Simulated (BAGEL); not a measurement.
# One shape, several levels: Si2NH5Cl (SMILES [SiH2]N[SiH2]Cl)

We compute a comparison of 4 runs (UHF/STO-3G, UHF/3-21G, ROHF/6-31G*, UHF/6-31G*) of Si2NH5Cl. 

The calculation is run with BAGEL 1.2.2.

### 1 The structure to begin with

Si2NH5Cl has 9 atoms, charge 0, and is taken as a doublet. SMILES: `[SiH2]N[SiH2]Cl`. One bond was lengthened or shortened from a relaxed shape.

Bond lengths: Si1–N2 1.736 Å, N2–Si3 1.714 Å, Si3–Cl4 2.062 Å, Si1–H5 1.493 Å, Si1–H6 1.490 Å, N2–H7 1.012 Å, Si3–H8 1.698 Å, Si3–H9 1.479 Å. Some angles: Si1–N2–Si3 127.7°, N2–Si3–Cl4 113.0°, Si1–N2–H7 115.3°, Si3–N2–H7 115.5°, N2–Si1–H5 109.1°, N2–Si1–H6 106.5°, N2–Si3–H8 108.3°, N2–Si3–H9 109.4°, Cl4–Si3–H8 106.9°, Cl4–Si3–H9 106.1°.

### 2 The energy at UHF/STO-3G (density fitting with qzvpp-jkfit) (run 1)

Input file calc.json:

```json
{ "bagel": [

{
  "title": "molecule",
  "basis": "sto-3g",
  "df_basis": "qzvpp-jkfit",
  "angstrom": true,
  "geometry": [
    { "atom": "Si", "xyz": [    0.673952,    1.564420,    0.596464 ] },
    { "atom": "N", "xyz": [    0.602852,    0.282520,   -0.572636 ] },
    { "atom": "Si", "xyz": [   -0.159148,   -1.244080,   -0.410636 ] },
    { "atom": "Cl", "xyz": [    1.040352,   -2.651680,    0.501464 ] },
    { "atom": "H", "xyz": [    0.630752,    2.877320,   -0.113736 ] },
    { "atom": "H", "xyz": [   -0.511448,    1.396020,    1.482864 ] },
    { "atom": "H", "xyz": [    1.248552,    0.366520,   -1.347036 ] },
    { "atom": "H", "xyz": [   -1.531100,   -1.054100,    0.572500 ] },
    { "atom": "H", "xyz": [   -0.474648,   -1.781280,   -1.752336 ] }
  ]
},
{
  "title": "uhf",
  "nopen": 1
},
{
  "title": "print",
  "file": "orbitals.molden",
  "orbitals": true
}

]}
```

Started as:

```bash
BAGEL_NUM_THREADS=1 BAGEL calc.json > calc.out
```

The program printed:

```text
* using 1 threads per process

  ===============================================================
  ===============================================================

  *** Geometry ***

  { "atom" : "Si", "xyz" : [      1.273585,      2.956325,      1.127154 ] },
  { "atom" : "N", "xyz" : [      1.139225,      0.533885,     -1.082125 ] },
  { "atom" : "Si", "xyz" : [     -0.300746,     -2.350970,     -0.775990 ] },
[... 5 lines of this table left out ...]
  { "atom" : "H", "xyz" : [     -0.896955,     -3.366131,     -3.311435 ] },

  Number of auxiliary basis functions:      551

  Since a DF basis is specified, we compute 2- and 3-index integrals:
    o Being stored without compression. Storage requirement is 0.006 GB

  Number of basis functions:       37
  Number of electrons      :       57

    * METHOD: MOLECULE                             0.25

  *** Open-shell HF ***

  === Nuclear Repulsion ===
   261.1224112815

      * DIIS with orbital gradients will be used.

  === UHF iteration (sto-3g) ===
      0      -1082.39446578          0.01831235           0.07
      1      -1082.45050241          0.00450590           0.07
      2      -1082.45479033          0.00198135           0.07
[... 11 lines of this table left out ...]
     14      -1082.45587773          0.00000001           0.07
    * SCF iteration converged.

    * S^2 (UHF) is 0.7515

    * Permanent dipole moment:
           (    0.183005,    -0.929862,     0.439595) a.u.

    * METHOD: UHF                                  1.17

    * METHOD: PRINT                                0.00

  ===============================================================
```

It took 1.6 s on 1 thread of Arm Neoverse V1, shared host.

### 3 A single-point energy at UHF/3-21G (density fitting with qzvpp-jkfit) (run 2)

Input file input.json:

```json
{ "bagel" : [

{
  "title" : "molecule",
  "basis" : "3-21g",
  "df_basis" : "qzvpp-jkfit",
  "angstrom" : true,
  "geometry" : [
    { "atom" : "Si", "xyz" : [       0.673952,       1.564420,       0.596464 ] },
    { "atom" : "N", "xyz" : [       0.602852,       0.282520,      -0.572636 ] },
    { "atom" : "Si", "xyz" : [      -0.159148,      -1.244080,      -0.410636 ] },
    { "atom" : "Cl", "xyz" : [       1.040352,      -2.651680,       0.501464 ] },
    { "atom" : "H", "xyz" : [       0.630752,       2.877320,      -0.113736 ] },
    { "atom" : "H", "xyz" : [      -0.511448,       1.396020,       1.482864 ] },
    { "atom" : "H", "xyz" : [       1.248552,       0.366520,      -1.347036 ] },
    { "atom" : "H", "xyz" : [      -1.531100,      -1.054100,       0.572500 ] },
    { "atom" : "H", "xyz" : [      -0.474648,      -1.781280,      -1.752336 ] }
  ]
},

{ "title" : "uhf", "nopen" : 1 },

{ "title" : "print", "file" : "orbitals.molden", "orbitals" : true }

]}
```

Started as:

```bash
BAGEL_NUM_THREADS=1 BAGEL input.json > input.out
```

The program printed:

```text
* using 1 threads per process

  ===============================================================
  ===============================================================

  *** Geometry ***

  { "atom" : "Si", "xyz" : [      1.273585,      2.956325,      1.127154 ] },
  { "atom" : "N", "xyz" : [      1.139225,      0.533885,     -1.082125 ] },
  { "atom" : "Si", "xyz" : [     -0.300746,     -2.350970,     -0.775990 ] },
[... 5 lines of this table left out ...]
  { "atom" : "H", "xyz" : [     -0.896955,     -3.366131,     -3.311435 ] },

  Number of auxiliary basis functions:      551

  Since a DF basis is specified, we compute 2- and 3-index integrals:
    o Being stored without compression. Storage requirement is 0.015 GB

  Number of basis functions:       58
  Number of electrons      :       57

    * METHOD: MOLECULE                             0.25

  *** Open-shell HF ***

  === Nuclear Repulsion ===
   261.1224112815

      * DIIS with orbital gradients will be used.

  === UHF iteration (3-21g) ===
      0      -1089.07013731          0.03575270           0.12
      1      -1089.15275546          0.02022989           0.12
      2      -1089.16996499          0.01296891           0.12
[... 13 lines of this table left out ...]
     16      -1089.17970093          0.00000001           0.12
    * SCF iteration converged.

    * S^2 (UHF) is 0.7525

    * Permanent dipole moment:
           (    0.070988,    -0.875228,     0.657817) a.u.

    * METHOD: UHF                                  2.17

    * METHOD: PRINT                                0.01

  ===============================================================
```

It took 2.6 s on 1 thread of Arm Neoverse V1, shared host; peak memory 0.1 GiB.

Run 3 isn't shown in full; the table further down has it.

### 4 The energy at UHF/6-31G(d) (density fitting with qzvpp-jkfit, spherical functions) (run 4)

Input file job.json:

```json
{ "bagel": [

{
  "title": "molecule",
  "basis": "6-31gs.json",
  "df_basis": "qzvpp-jkfit",
  "angstrom": true,
  "geometry": [
    { "atom": "Si", "xyz": [    0.673952,    1.564420,    0.596464 ] },
    { "atom": "N", "xyz": [    0.602852,    0.282520,   -0.572636 ] },
    { "atom": "Si", "xyz": [   -0.159148,   -1.244080,   -0.410636 ] },
    { "atom": "Cl", "xyz": [    1.040352,   -2.651680,    0.501464 ] },
    { "atom": "H", "xyz": [    0.630752,    2.877320,   -0.113736 ] },
    { "atom": "H", "xyz": [   -0.511448,    1.396020,    1.482864 ] },
    { "atom": "H", "xyz": [    1.248552,    0.366520,   -1.347036 ] },
    { "atom": "H", "xyz": [   -1.531100,   -1.054100,    0.572500 ] },
    { "atom": "H", "xyz": [   -0.474648,   -1.781280,   -1.752336 ] }
  ]
},
{
  "title": "uhf",
  "nopen": 1
},
{
  "title": "print",
  "file": "orbitals.molden",
  "orbitals": true
}

]}
```

The basis set 6-31G* is read from a file made from the Basis Set Exchange's data (not shown).

Started as:

```bash
BAGEL_NUM_THREADS=1 BAGEL job.json > job.out
```

The program printed:

```text
* using 1 threads per process

  ===============================================================
  ===============================================================

  *** Geometry ***

  { "atom" : "Si", "xyz" : [      1.273585,      2.956325,      1.127154 ] },
  { "atom" : "N", "xyz" : [      1.139225,      0.533885,     -1.082125 ] },
  { "atom" : "Si", "xyz" : [     -0.300746,     -2.350970,     -0.775990 ] },
[... 5 lines of this table left out ...]
  { "atom" : "H", "xyz" : [     -0.896955,     -3.366131,     -3.311435 ] },

  Number of auxiliary basis functions:      551

  Since a DF basis is specified, we compute 2- and 3-index integrals:
    o Being stored without compression. Storage requirement is 0.027 GB

  Number of basis functions:       78
  Number of electrons      :       57

    * METHOD: MOLECULE                             0.33

  *** Open-shell HF ***

  === Nuclear Repulsion ===
   261.1224112815

      * DIIS with orbital gradients will be used.

  === UHF iteration (6-31gs.json) ===
      0      -1094.53188498          0.03457161           0.17
      1      -1094.65557956          0.02164532           0.16
      2      -1094.68955099          0.01383300           0.16
[... 13 lines of this table left out ...]
     16      -1094.71180166          0.00000001           0.17
    * SCF iteration converged.

    * S^2 (UHF) is 0.7532

    * Permanent dipole moment:
           (   -0.063371,    -0.631033,     0.601886) a.u.

    * METHOD: UHF                                  3.04

    * METHOD: PRINT                                0.02

  ===============================================================
```

Run time: 3.6 s. Hardware: 1 thread of Arm Neoverse V1, shared host; peak memory 0.13 GiB.

### 5 Overview of the runs

```
run                                                                level   energy (Eh)  dipole moment (D)   ⟨S²⟩  wall time
  1                        UHF/STO-3G (density fitting with qzvpp-jkfit)  -1082.455878               2.66  0.751      1.6 s
  2                         UHF/3-21G (density fitting with qzvpp-jkfit)  -1089.179701               2.79  0.752      2.6 s
  3  ROHF/6-31G* (density fitting with qzvpp-jkfit, spherical functions)  -1094.710597               2.23  0.750      3.3 s
  4   UHF/6-31G* (density fitting with qzvpp-jkfit, spherical functions)  -1094.711802               2.22  0.753      3.6 s
```

### 6 Summary of results

| quantity | value |
| --- | --- |
| run 4: total energy | -1094.71180 Eh |
| run 4: dipole moment | 2.22 D |
| run 4: ⟨S²⟩ | 0.753 |

In words: The dipole moment (its size) runs from 2.22 D (UHF/6-31G*) to 2.79 D (UHF/3-21G). In run 1 the basis is minimal, so the values are rough. All runs together took 11 s, the longest 3.6 s.
